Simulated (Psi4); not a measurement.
# SnO (tin(ii) oxide): CCSD(T)/def2-SVP (core potential, ints tolerance 1e-06, sweep point 3)

Aim: the vertical electron affinity of SnO (tin(ii) oxide) at CCSD(T)/def2-SVP (core potential, ints tolerance 1e-06, sweep point 3), from 2 runs. 

The results are computed with Psi4 1.11.

4 further runs of the same task are left out: 4 set aside as unsound or not needed.

## 1. The system as given

The species is SnO (2 atoms), meant as a singlet with charge 0. As SMILES, `[O]=[Sn]`. Geometry: relaxed at PBE0-D4/def2-TZVP.

Bond lengths: O1–Sn2 1.818 Å.

## 2. The energy at CCSD(T)/def2-SVP (core potential, ints tolerance 1e-06, sweep point 3)

The input, job.in:

```
memory 1600 mb

molecule {
  O      0.000000     0.000000    -0.007080
  Sn     0.000000     0.000000     1.810660
  symmetry c1
}

set basis def2-SVP
set puream true
set scf_type direct
set num_frozen_docc 5
set ints_tolerance 1e-06
set maxiter 60

e_tot, wfn = energy("ccsd(t)", return_wfn=True)
```

The run is started by

```bash
$ psi4 -n 1 job.in job.out
```

job.out:

```text
[...]
    !!!  WARNING: ECP capability is in beta. Please check occupations closely.  !!!
[...]
  Running in c1 symmetry.
[...]
  Nuclear repulsion =   51.236804536358335
[...]
  Multiplicity = 1
[...]
  Nalpha       = 15
  Nbeta        = 15
[...]
    Number of basis functions: 40
[...]
   @DF-RHF iter   1:  -287.79757068103817   -1.95189e+00   1.91557e-02 DIIS/ADIIS
[...]
   @RHF iter  19:  -288.10356816795610   -9.66338e-13   3.16462e-09 DIIS
[...]
    Orbital Energies [Eh]
    ---------------------
    Doubly Occupied:
       1A    -20.491412     2A     -5.882465     3A     -4.073163
       4A     -4.073163     5A     -4.062641     6A     -1.356847
       7A     -1.342064     8A     -1.342064     9A     -1.331391
      10A     -1.331391    11A     -1.125707    12A     -0.551785
      13A     -0.398658    14A     -0.398658    15A     -0.379897
[...]
  @RHF Final Energy:  -288.10356816795610
   => Energetics <=
    Nuclear Repulsion Energy =             51.2368045363583349
    One-Electron Energy =                -582.3981354703134912
    Two-Electron Energy =                 243.0577627659990014
    Total Energy =                       -288.1035681679561549
[...]
 Multipole Moments:
 ------------------------------------------------------------------------------------
     Multipole            Electronic (a.u.)      Nuclear  (a.u.)        Total (a.u.)
 ------------------------------------------------------------------------------------
 L = 1.  Multiply by 2.5417464519 to convert [e a0] to [Debye]
 Dipole X            :         -0.0000000            0.0000000           -0.0000000
 Dipole Y            :         -0.0000000            0.0000000           -0.0000000
 Dipole Z            :         17.2937674          -15.3512859            1.9424814
 Magnitude           :                                                    1.9424814
[...]
      * MP2 total energy                      = -288.411609395537425
[...]
      * CCSD total energy                     = -288.404640543547657
[...]
      * CCSD(T) total energy                  = -288.422577206997460
[...]
```

It took 5.1 s on 1 thread of Intel Xeon at 2.70GHz, shared host; peak memory 0.2 GiB.

## 3. The doublet anion

The input, job.in:

```
memory 1600 mb

molecule geom {
  -1 2
  O      0.000000     0.000000    -0.007080
  Sn     0.000000     0.000000     1.810660
  symmetry c1
}

set {
  reference uhf
  puream true
  scf_type direct
  num_frozen_docc 5
  ints_tolerance 1e-06
  maxiter 100
}

energy('ccsd(t)/def2-SVP')
```

The run is started by

```bash
$ psi4 job.in job.out -n 1
```

job.out:

```text
[...]
    !!!  WARNING: ECP capability is in beta. Please check occupations closely.  !!!
[...]
  Running in c1 symmetry.
[...]
  Nuclear repulsion =   51.236804536358335
[...]
  Multiplicity = 2
[...]
  Nalpha       = 16
  Nbeta        = 15
[...]
    Number of basis functions: 40
[...]
   @DF-UHF iter   1:  -287.77830644901775   -1.93262e+00   1.97786e-02 DIIS/ADIIS
[...]
   @UHF iter  32:  -288.09504953956878    5.91172e-11   9.82764e-09 DIIS
[...]
   @S^2 Observed:                7.637143833E-01
[...]
    Orbital Energies [Eh]
    ---------------------
    Alpha Occupied:
       1A    -20.245660     2A     -5.613817     3A     -3.805907
       4A     -3.802720     5A     -3.796101     6A     -1.096555
       7A     -1.071105     8A     -1.070872     9A     -1.067198
      10A     -1.061678    11A     -0.896743    12A     -0.328629
      13A     -0.228904    14A     -0.163682    15A     -0.155566
      16A     -0.005659
    Alpha Virtual:
      17A      0.234973    18A      0.334279    19A      0.476996
      20A      0.564927    21A      0.581916    22A      0.698085
      23A      0.706917    24A      0.709649    25A      0.793596
[...]
  @UHF Final Energy:  -288.09504953956878
   => Energetics <=
    Nuclear Repulsion Energy =             51.2368045363583349
    One-Electron Energy =                -590.0737247953695714
    Two-Electron Energy =                 250.7418707194424314
    Total Energy =                       -288.0950495395687767
  UHF NO Occupations:
  HONO-2 :   14  A 1.9981240
  HONO-1 :   15  A 1.9955775
[...]
 Multipole Moments:
 ------------------------------------------------------------------------------------
     Multipole            Electronic (a.u.)      Nuclear  (a.u.)        Total (a.u.)
 ------------------------------------------------------------------------------------
 L = 1.  Multiply by 2.5417464519 to convert [e a0] to [Debye]
 Dipole X            :          0.0000000            0.0000000            0.0000000
 Dipole Y            :          0.0000000            0.0000000            0.0000000
 Dipole Z            :         16.8726574          -15.3512859            1.5213715
 Magnitude           :                                                    1.5213715
[...]
      * MP2 total energy                      = -288.390384446136409
[...]
      * CCSD total energy                     = -288.391381631448951
[...]
      * CCSD(T) total energy                     = -288.405624651315804
[...]
```

It took 11 s on 1 thread of Intel Xeon at 2.70GHz, shared host; peak memory 0.21 GiB.

## 4. What came out

Level: CCSD(T)/def2-SVP (core potential, ints tolerance 1e-06, sweep point 3), 5 core orbitals frozen.

| quantity | value |
| --- | --- |
| singlet SnO: total energy | -288.42258 Eh |
| singlet SnO: HOMO energy (Hartree–Fock orbitals) | -10.34 eV |
| singlet SnO: LUMO energy (Hartree–Fock orbitals) | 0.62 eV |
| singlet SnO: HOMO–LUMO gap (Hartree–Fock orbitals) | 10.95 eV |
| singlet SnO: correlation energy (5 core orbitals frozen) | -319.0 mEh |
| singlet SnO: (T) correction | -17.94 mEh |
| singlet SnO: T1 diagnostic | 0.034 |
| doublet anion: total energy | -288.40562 Eh |
| doublet anion: HOMO energy (Hartree–Fock orbitals) (highest over α and β) | -0.15 eV |
| doublet anion: LUMO energy (Hartree–Fock orbitals) (lowest over α and β) | 6.39 eV |
| doublet anion: correlation energy (5 core orbitals frozen) | -310.6 mEh |
| doublet anion: (T) correction | -14.24 mEh |
| doublet anion: ⟨S²⟩ of the reference determinant | 0.764 |
| doublet anion: T1 diagnostic | 0.042 |
| vertical electron affinity (to the doublet anion) | -0.461 eV |

In words: The anion lies 0.46 eV (10.6 kcal/mol) above the neutral: the electron isn't bound at this level, and such a value depends on the basis. Without diffuse functions anions come out too high. The T1 diagnostic (singlet SnO) of 0.034 is above the customary mark for such species, so a single reference may not serve. The triples (singlet SnO) make up 5.6 % of the correlation energy. The triples (doublet anion) make up 4.6 % of the correlation energy.
